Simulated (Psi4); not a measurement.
# UHSE06/def2-SVPD run of O2V (VO2)

Aim: the energy change on altering one bond length of O2V (VO2) at UHSE06/def2-SVPD, from 2 runs. 

The calculation is run with Psi4 1.11.

## (1) The structure to begin with

O2V: 3 atoms, total charge 0, spin state doublet. As SMILES, `[O]=[V]=[O]`. The shape comes from GFN2-xTB, which is rough for such elements, and wasn't checked as a minimum.

Bond lengths: V1–O2 1.526 Å, V1–O3 1.526 Å. Angles: O2–V1–O3 109.9°.

## (2) The energy at UHSE06/def2-SVPD

o2v.xyz reads:

```xyz
3
O2V
V      0.004410    -0.005750    -0.584070
O      1.246790    -0.018680     0.301720
O     -1.251200     0.024430     0.282340
```

calc.py reads:

```python
import psi4

psi4.set_memory('1600 MB')
psi4.set_num_threads(1)
psi4.core.set_output_file('output.dat', False)

with open('o2v.xyz') as f:
    atoms = ''.join(f.readlines()[2:])
mol = psi4.geometry('0 2\n' + atoms + 'symmetry c1\nno_reorient\nno_com')

psi4.set_options({
    'basis': 'def2-SVPD',
    'reference': 'uks',
    'puream': True,
    'e_convergence': 1e-09,
    'd_convergence': 1e-08,
    'scf_type': 'pk',
    'dft_radial_points': 99,
    'dft_spherical_points': 590,
    'maxiter': 200,
})

e, wfn = psi4.energy("hse06", return_wfn=True)
print(f'total energy {e:.8f} hartree = {e * 27.211386:.5f} eV')
```

Command:

```
$ python calc.py
```

output.dat:

```text
=> Loading Basis Set <=

    Name: DEF2-SVPD
    Role: ORBITAL
    Keyword: BASIS

         ---------------------------------------------------------
                                   SCF
                              UKS Reference
                        1 Threads,   1525 MiB Core
         ---------------------------------------------------------

  ==> Geometry <==

    Molecular point group: c1
    Full point group: C1

    Geometry (in Angstrom), charge = 0, multiplicity = 2:

       Center              X                  Y                   Z               Mass
    ------------   -----------------  -----------------  -----------------  -----------------
         V            0.004410000000    -0.005750000000    -0.584070000000    50.943957040000
         O            1.246790000000    -0.018680000000     0.301720000000    15.994914619570
         O           -1.251200000000     0.024430000000     0.282340000000    15.994914619570

  Running in c1 symmetry.

  Rotational constants: A =      0.83826  B =      0.33768  C =      0.24071 [cm^-1]
  Rotational constants: A =  25130.55155  B =  10123.44709  C =   7216.42420 [MHz]
  Nuclear repulsion =  141.180859197251692

  Charge       = 0
  Multiplicity = 2
  Electrons    = 39
  Nalpha       = 20
  Nbeta        = 19

  ==> Algorithm <==

  SCF Algorithm Type is PK.
[... 123 lines left out ...]
   @UKS iter SAD: -1093.10611975959364   -1.09311e+03   0.00000e+00
[... 2 lines left out ...]
   @UKS iter   3: -1093.70846181254024   -6.79891e+00   7.73369e-03 DIIS/ADIIS
[... 2 lines left out ...]
   @UKS iter   6: -1093.88037267128107   -1.36869e-04   9.45530e-05 DIIS
[... 2 lines left out ...]
   @UKS iter   9: -1093.88041120204798   -1.62037e-06   2.45303e-05 DIIS
[... 2 lines left out ...]
   @UKS iter  12: -1093.88041475589353   -3.05863e-09   1.30052e-07 DIIS
[... 2 lines left out ...]
   @UKS iter  15: -1093.88041475614659   -6.82121e-13   3.66624e-09 DIIS
[... 10 lines left out ...]
   @S^2 Expected:                7.500000000E-01
[... 2 lines left out ...]
   @S   Observed:                5.000000000E-01
[... 41 lines left out ...]
    Final Occupation by Irrep:
              A
    DOCC [    19 ]
    SOCC [     1 ]
    NA   [    20 ]
    NB   [    19 ]

  @UKS Final Energy: -1093.88041475614659

   => Energetics <=

    Nuclear Repulsion Energy =            141.1808591972516922
    One-Electron Energy =               -1784.1309875060703689
    Two-Electron Energy =                 596.7001655356514220
    DFT Exchange-Correlation Energy =     -47.6304519829793804
    Empirical Dispersion Energy =           0.0000000000000000
    VV10 Nonlocal Energy =                  0.0000000000000000
    Total Energy =                      -1093.8804147561465925

  UHF NO Occupations:
  HONO-2 :   18  A 1.9993316
  HONO-1 :   19  A 1.9991400
  HONO-0 :   20  A 1.0000000
  LUNO+0 :   21  A 0.0008600
  LUNO+1 :   22  A 0.0006684
  LUNO+2 :   23  A 0.0006316
  LUNO+3 :   24  A 0.0004699

Computation Completed

Properties will be evaluated at   0.000000,   0.000000,   0.000000 [a0]

Properties computed using the SCF density matrix

 Multipole Moments:

 ------------------------------------------------------------------------------------
     Multipole            Electronic (a.u.)      Nuclear  (a.u.)        Total (a.u.)
 ------------------------------------------------------------------------------------

 L = 1.  Multiply by 2.5417464519 to convert [e a0] to [Debye]
 Dipole X            :         -0.1092598            0.1250054            0.0157456
 Dipole Y            :          0.1423202           -0.1629889           -0.0206687
 Dipole Z            :         14.4543720          -16.5561362           -2.1017642
 Magnitude           :                                                    2.1019248

 ------------------------------------------------------------------------------------

	total time  =         22 seconds =       0.37 minutes
```

On the terminal:

```text
total energy -1093.88041476 hartree = -29766.00220 eV
```

Wall time 24 s (1 thread of Intel Xeon Platinum 8488C (Sapphire Rapids), shared host); peak memory 0.69 GiB.

## (3) The distorted shape: energy and gradient at UHSE06/def2-SVPD

input.in reads:

```
memory 1.6 GB

molecule molecule1 {
  0 2
  V
  O 1 R2
  O 1 R3 2 A3

  R2 = 2.2888
  R3 = 1.525822
  A3 = 109.91049
  symmetry c1
  no_reorient
  no_com
}

set reference uks
set puream true
set e_convergence 1e-09
set d_convergence 1e-08
set scf_type pk
set dft_radial_points 99
set dft_spherical_points 590
set maxiter 200

e, wfn = gradient("hse06/def2-SVPD", return_wfn=True)
oeprop(wfn, "MULLIKEN_CHARGES", "QUADRUPOLE", "DIPOLE", title="HSE06")
print_variables()
```

Command:

```
$ psi4 input.in input.out -n 1
```

input.out, cut to the lines that bear on the results:

```text
[...]
  Running in c1 symmetry.
[...]
  Nuclear repulsion =  117.094379875438193
[...]
  Multiplicity = 2
[...]
  Nalpha       = 20
  Nbeta        = 19
[...]
   @UKS iter   2: -1076.56264650749449    1.66125e+01   6.65665e-02 DIIS/ADIIS
[...]
   @UKS iter  27: -1093.79828406277716   -2.27374e-13   5.70022e-09 DIIS
[...]
```

It took 50 s on 1 thread of Intel Xeon Platinum 8488C (Sapphire Rapids), shared host; peak memory 0.68 GiB.

## (4) Results

At UHSE06/def2-SVPD:

| quantity | value |
| --- | --- |
| first shape: total energy | -1093.88041 Eh |
| first shape: dipole moment | 5.34 D |
| first shape: HOMO energy (highest over α and β) | -5.61 eV |
| first shape: LUMO energy (lowest over α and β) | -3.71 eV |
| first shape: ⟨S²⟩ | 0.756 |
| distorted shape: total energy | -1093.79828 Eh |
| distorted shape: dipole moment | 6.38 D |
| distorted shape: HOMO energy (highest over α and β) | -6.11 eV |
| distorted shape: LUMO energy (lowest over α and β) | -3.89 eV |
| distorted shape: ⟨S²⟩ | 1.822 |
| distorted shape: largest force on an atom | 4.141 eV/Å |
| energy change with the V1–O2 bond stretched from 1.526 to 2.289 Å | 2.235 eV |

With the V1–O2 bond stretched from 1.526 to 2.289 Å the energy rises by 2.23 eV (52 kcal/mol). The first shape isn't relaxed at this level, so the change isn't measured from a minimum. ⟨S²⟩ (distorted shape) is 1.82 where a pure doublet has 0.75: the reference is spin-contaminated. Mulliken charges (distorted shape) run from -0.60 on O2 to +1.18 on V1; in a basis this large or diffuse they mean little.
